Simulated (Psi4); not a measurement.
# ICl (iodine monochloride): BLYP/def2-QZVP (density fitting, core potential), part 2 of 2

Psi4 1.11.

### Step 3. Energy and one-electron properties at BLYP/def2-QZVP (density fitting, core potential, IEF-PCM toluene)

The input, input.in:

```
memory 1600 mb

molecule {
  0 1
  Cl
  I 1 2.30652
  units angstrom
  symmetry c1
}

set basis def2-QZVP
set pcm true

pcm = {
  Units = Angstrom
  Medium {
    SolverType = IEFPCM
    Solvent = Toluene
  }
  Cavity {
    Type = GePol
    RadiiSet = UFF
    Scaling = False
    Area = 0.3
    Mode = Implicit
  }
}

e_tot, wfn = energy('blyp', return_wfn=True)
oeprop(wfn, 'MULLIKEN_CHARGES', 'MAYER_INDICES', title='BLYP')
```

On the command line:

```sh
psi4 -i input.in -o input.out -n 1
```

input.out:

```text
Psi4 1.11 release

  PCM or DDX continuum solvation does not make use of molecular symmetry: further calculations in C1 point group.

   => Loading Basis Set <=

    Name: DEF2-QZVP
    Role: ORBITAL
    Keyword: BASIS

    !!!  WARNING: ECP capability is in beta. Please check occupations closely.  !!!

         ---------------------------------------------------------
                                   SCF
                              RKS Reference
                        1 Threads,   1525 MiB Core
         ---------------------------------------------------------

  ==> Geometry <==

    Molecular point group: c1
    Full point group: C_inf_v

    Geometry (in Angstrom), charge = 0, multiplicity = 1:

       Center              X                  Y                   Z               Mass
    ------------   -----------------  -----------------  -----------------  -----------------
         CL           0.000000000000     0.000000000000    -1.808251626898    34.968852682000
         I            0.000000000000     0.000000000000     0.498268373102   126.904471900000

  Running in c1 symmetry.

  Rotational constants: A = ************  B =      0.11558  C =      0.11558 [cm^-1]
  Rotational constants: A = ************  B =   3465.13155  C =   3465.13155 [MHz]
  Nuclear repulsion =   97.506336183839736

  Charge       = 0
  Multiplicity = 1
  Electrons    = 42
  Nalpha       = 21
  Nbeta        = 21

  ==> Algorithm <==

  SCF Algorithm Type is DF.
  DIIS enabled.
  MOM disabled.
  Fractional occupation disabled.
  Guess Type is SAD.
  Energy threshold   = 1.00e-06
  Density threshold  = 1.00e-06
  Integral threshold = 1.00e-12

  ==> Primary Basis <==

  Basis Set: DEF2-QZVP
    Blend: DEF2-QZVP
    Number of shells: 44
    Number of basis functions: 152
    Number of Cartesian functions: 190
    Spherical Harmonics?: true
    Max angular momentum: 4

  Core potential: DEF2-QZVP
    Number of shells: 4
    Number of ECP primitives: 29
    Number of ECP core electrons: 28
    Max angular momentum: 3

  ==> DFT Potential <==

   => LibXC <=

    Version 7.1.2

   => Composite Functional: BLYP <=

    BLYP GGA Exchange-Correlation Functional

    Deriv               =              1
    GGA                 =           TRUE
    Meta                =          FALSE

    Exchange Hybrid     =          FALSE
    MP2 Hybrid          =          FALSE

   => Exchange Functionals <=

    1.0000     XC_GGA_X_B88

   => Correlation Functionals <=

    1.0000     XC_GGA_C_LYP

   => LibXC Density Thresholds  <==

    XC_GGA_C_LYP:  1.00E-14
    XC_GGA_X_B88:  1.00E-15

   => Molecular Quadrature <=

    Radial Scheme          =       TREUTLER
    Pruning Scheme         =           NONE
    Nuclear Scheme         =       TREUTLER

    Blocking Scheme        =         OCTREE
    BS radius alpha        =              1
    Pruning alpha          =              1
    Radial Points          =             75
    Spherical Points       =            302
    Total Points           =          42097
    Total Blocks           =            399
    Max Points             =            256
    Max Functions          =            152
    Weights Tolerance      =       1.00E-15

   => Loading Basis Set <=

    Name: (DEF2-QZVP AUX)
    Role: JKFIT
    Keyword: DF_BASIS_SCF

  **PSI4:PCMSOLVER Interface Active**

-----------------------------------------------------------------------
   PCMSolver: An Open Source API for the Polarizable Continuum Model
                   PCMSolver undefined+0c386ac

 Source repository:
 Documentation:
 PCMSolver initialized on: Tuesday, 08 December 2026 07:09 PM
-----------------------------------------------------------------------

~~~~~~~~~~ PCMSolver ~~~~~~~~~~
Using CODATA 2010 set of constants.
Input parsing done API-side
========== Cavity
Atomic radii set:
Cavity type: GePol
Average tesserae area = 0.3 Ang^2
Solvent probe radius = 2.82 Ang
Number of spheres = 2 [initial = 2; added = 0]
Number of finite elements = 336 (0 pruned)
Number of irreducible finite elements = 336
============ Spheres list (in Angstrom)
 Sphere   on   Radius   Alpha       X            Y            Z
-------- ---- -------- ------- -----------  -----------  -----------
   1      Cl    1.9735   1.00     0.000000     0.000000     -1.808252
   2      I    2.2500   1.00     0.000000     0.000000     0.498268
========== Static solver
Solver Type: IEFPCM, isotropic
PCM matrix hermitivitized
============ Medium
Medium initialized from solvent built-in data.
Solvent name:          Toluene
Static  permittivity = 2.38
Optical permittivity = 2.23
Solvent radius =       2.82 Ang
.... Inside
Green's function type: vacuum
.... Outside
Green's function type: uniform dielectric
Permittivity = 2.379

  ==> Integral Setup <==

  DFHelper Memory: AOs need 0.065 GiB; user supplied 0.972 GiB.
  SCF_SUBTYPE=INCORE selected. In-core MEM_DF algorithm will be used.
  Using in-core AOs.

  ==> MemDFJK: Density-Fitted J/K Matrices <==

    J tasked:                   Yes
    K tasked:                    No
    wK tasked:                   No
    Memory [MiB]:               995
    Algorithm:                 Core
    Schwarz Cutoff:           1E-12
    Mask sparsity (%):       1.8006
    Fitting Condition:        1E-10

   => Auxiliary Basis Set <=

  Basis Set: (DEF2-QZVP AUX)
    Blend: DEF2-UNIVERSAL-JKFIT
    Number of shells: 84
    Number of basis functions: 346
    Number of Cartesian functions: 464
    Spherical Harmonics?: true
    Max angular momentum: 5

  Cached 100.0% of DFT collocation blocks in 0.145 [GiB].

  Minimum eigenvalue in the overlap matrix is 5.7117234969E-04.
  Reciprocal condition number of the overlap matrix is 1.0817893183E-04.
    Using symmetric orthogonalization.

  ==> Pre-Iterations <==

  SCF Guess: Superposition of Atomic Densities via on-the-fly atomic UHF (no occupation information).

   -------------------------
    Irrep   Nso     Nmo
   -------------------------
     A        152     152
   -------------------------
    Total     152     152
   -------------------------

  ==> Iterations <==

                           Total Energy        Delta E     RMS |[F,P]|

   @DF-RKS iter SAD:  -755.69423515068013   -7.55694e+02   0.00000e+00
   @DF-RKS iter   1:  -756.83020787794169   -1.13597e+00   9.67082e-03 ADIIS/DIIS
   @DF-RKS iter   2:  -754.60490197694071    2.22531e+00   1.51048e-02 ADIIS/DIIS
   @DF-RKS iter   3:  -757.87329703704881   -3.26840e+00   1.34606e-03 ADIIS/DIIS
   @DF-RKS iter   4:  -757.85707047954588    1.62266e-02   1.50093e-03 ADIIS/DIIS
   @DF-RKS iter   5:  -757.88349434166787   -2.64239e-02   3.17946e-04 ADIIS/DIIS
   @DF-RKS iter   6:  -757.88435623197142   -8.61890e-04   1.07152e-04 ADIIS/DIIS
   @DF-RKS iter   7:  -757.88445311890621   -9.68869e-05   2.56721e-05 DIIS
   @DF-RKS iter   8:  -757.88445850837968   -5.38947e-06   8.23929e-06 DIIS
   @DF-RKS iter   9:  -757.88445900315139   -4.94772e-07   1.05272e-06 DIIS
   @DF-RKS iter  10:  -757.88445901875878   -1.56074e-08   1.22576e-07 DIIS
  Energy and wave function converged.

  ==> Post-Iterations <==

   Electrons on quadrature grid:
      Ntotal   =   41.9999997550 ; deviation = -2.450e-07

    Orbital Energies [Eh]
    ---------------------

    Doubly Occupied:

       1A   -100.746048     2A     -9.194787     3A     -7.027761
       4A     -7.015484     5A     -7.015484     6A     -6.643919
       7A     -4.715630     8A     -4.696337     9A     -4.696337
      10A     -1.850141    11A     -1.844446    12A     -1.844446
      13A     -1.828924    14A     -1.828922    15A     -0.776453
      16A     -0.632093    17A     -0.380827    18A     -0.318404
      19A     -0.318404    20A     -0.232695    21A     -0.232695

    Virtual:

      22A     -0.148299    23A      0.038551    24A      0.085921
      25A      0.099984    26A      0.099984    27A      0.115784
      28A      0.131277    29A      0.131282    30A      0.141139
      31A      0.141139    32A      0.182957    33A      0.182957
      34A      0.263199    35A      0.288131    36A      0.288137
      37A      0.347370    38A      0.366288    39A      0.366288
      40A      0.544772    41A      0.551593    42A      0.551593
      43A      0.560317    44A      0.560320    45A      0.615765
      46A      0.650691    47A      0.650691    48A      0.678482
      49A      0.742680    50A      0.742683    51A      0.744680
      52A      0.744680    53A      0.765042    54A      0.765042
      55A      0.787054    56A      0.920069    57A      1.046885
      58A      1.046885    59A      1.076379    60A      1.076385
      61A      1.125008    62A      1.125008    63A      1.132828
      64A      1.144115    65A      1.144121    66A      1.154528
      67A      1.154528    68A      1.182746    69A      1.245788
      70A      1.245788    71A      1.262629    72A      1.262629
      73A      1.312060    74A      1.312063    75A      1.425476
      76A      1.514181    77A      1.514181    78A      1.753924
      79A      1.753924    80A      1.757939    81A      1.757956
      82A      1.869288    83A      1.869290    84A      1.938439
      85A      1.985427    86A      2.163012    87A      2.163013
      88A      2.166608    89A      2.465274    90A      2.465294
      91A      2.568224    92A      2.568225    93A      2.612554
      94A      2.902491    95A      2.917820    96A      2.917820
      97A      3.048303    98A      3.080960    99A      3.081057
     100A      3.110553   101A      3.110553   102A      3.125434
     103A      3.125434   104A      3.141233   105A      3.141273
     106A      3.158737   107A      3.236991   108A      3.236991
     109A      3.468933   110A      3.487406   111A      3.487406
     112A      3.495776   113A      3.496289   114A      3.532257
     115A      3.532264   116A      3.645350   117A      3.645350
     118A      3.750805   119A      3.750805   120A      3.800274
     121A      3.800274   122A      3.801193   123A      3.883509
     124A      3.883572   125A      4.199669   126A      4.275633
     127A      4.275633   128A      4.913298   129A      8.211964
     130A     10.439193   131A     10.439228   132A     10.500890
     133A     10.500890   134A     10.617608   135A     11.151844
     136A     11.151844   137A     11.154503   138A     11.154582
     139A     11.195728   140A     11.195728   141A     11.342066
     142A     13.877945   143A     28.314435   144A     39.421799
     145A     39.421799   146A     39.480461   147A     41.280326
     148A     41.280326   149A     41.318983   150A     78.173667
     151A     97.581336   152A    523.806889

    Final Occupation by Irrep:
              A
    DOCC [    21 ]
    NA   [    21 ]
    NB   [    21 ]

  @DF-RKS Final Energy:  -757.88445901875878

   => Energetics <=

    Nuclear Repulsion Energy =             97.5063361838397356
    One-Electron Energy =               -1347.3059820833404956
    Two-Electron Energy =                 542.3209394699404129
    DFT Exchange-Correlation Energy =     -50.4044250637018649
    Empirical Dispersion Energy =           0.0000000000000000
    VV10 Nonlocal Energy =                  0.0000000000000000
    PCM Polarization Energy =              -0.0013275254965408
    Total Energy =                       -757.8844590187587755

Computation Completed

Properties will be evaluated at   0.000000,   0.000000,   0.000000 [a0]

Properties computed using the SCF density matrix

 Multipole Moments:

 ------------------------------------------------------------------------------------
     Multipole            Electronic (a.u.)      Nuclear  (a.u.)        Total (a.u.)
 ------------------------------------------------------------------------------------

 L = 1.  Multiply by 2.5417464519 to convert [e a0] to [Debye]
 Dipole X            :          0.0000027            0.0000000            0.0000027
 Dipole Y            :         -0.0000049            0.0000000           -0.0000049
 Dipole Z            :         35.0585377          -34.5509367            0.5076010
 Magnitude           :                                                    0.5076010

 ------------------------------------------------------------------------------------

	total time  =          5 seconds =       0.08 minutes

Properties will be evaluated at   0.000000,   0.000000,   0.000000 [a0]

Properties computed using the BLYP density matrix

  Mulliken Charges: (a.u.)
   Center  Symbol    Alpha    Beta     Spin     Total
       1    CL     8.61596  8.61596  0.00000 -0.23193
       2     I    12.38404 12.38404  0.00000  0.23193

   Total alpha = 21.00000, Total beta = 21.00000, Total charge =  0.00000

  Mayer Bond Indices:

  Irrep: 1 Size: 2 x 2

                 1                   2

    1     0.00000000000000     1.08007576538282
    2     1.08007576538282     0.00000000000000

  Atomic Valences:

 #  #
 Irrep: 1
      1:    1.080075765382822
      2:    1.080075765382822

    Psi4 run time: 0:00:05.07
```

It took 6 s on 1 thread of Intel Xeon 6975P-C (Granite Rapids), shared host; peak memory 0.47 GiB.

Atomic charges (e):

| atom | Mulliken |
| --- | --- |
| Cl1 | -0.232 |
| I2 | +0.232 |

### Step 4. What came out

This closing draws on all 2 parts.

Level: BLYP/def2-QZVP (density fitting, core potential).

```
                                        quantity          value
                         gas phase: total energy  -757.88323 Eh
                        gas phase: dipole moment         1.05 D
                          gas phase: HOMO energy       -6.44 eV
                          gas phase: LUMO energy       -4.19 eV
                        gas phase: HOMO–LUMO gap        2.25 eV
                  IEF-PCM, toluene: total energy  -757.88446 Eh
                 IEF-PCM, toluene: dipole moment         1.29 D
                   IEF-PCM, toluene: HOMO energy       -6.33 eV
                   IEF-PCM, toluene: LUMO energy       -4.04 eV
                 IEF-PCM, toluene: HOMO–LUMO gap        2.30 eV
    IEF-PCM, toluene: solvent term in the energy    -3.5 kJ/mol
energy change from gas to solvent at fixed shape      -0.034 eV
```

What this shows: The solvent model (IEF-PCM, toluene) lowers the energy by 0.03 eV (−0.8 kcal/mol) at the same shape. It holds the electrostatic part alone, without cavity or dispersion terms.
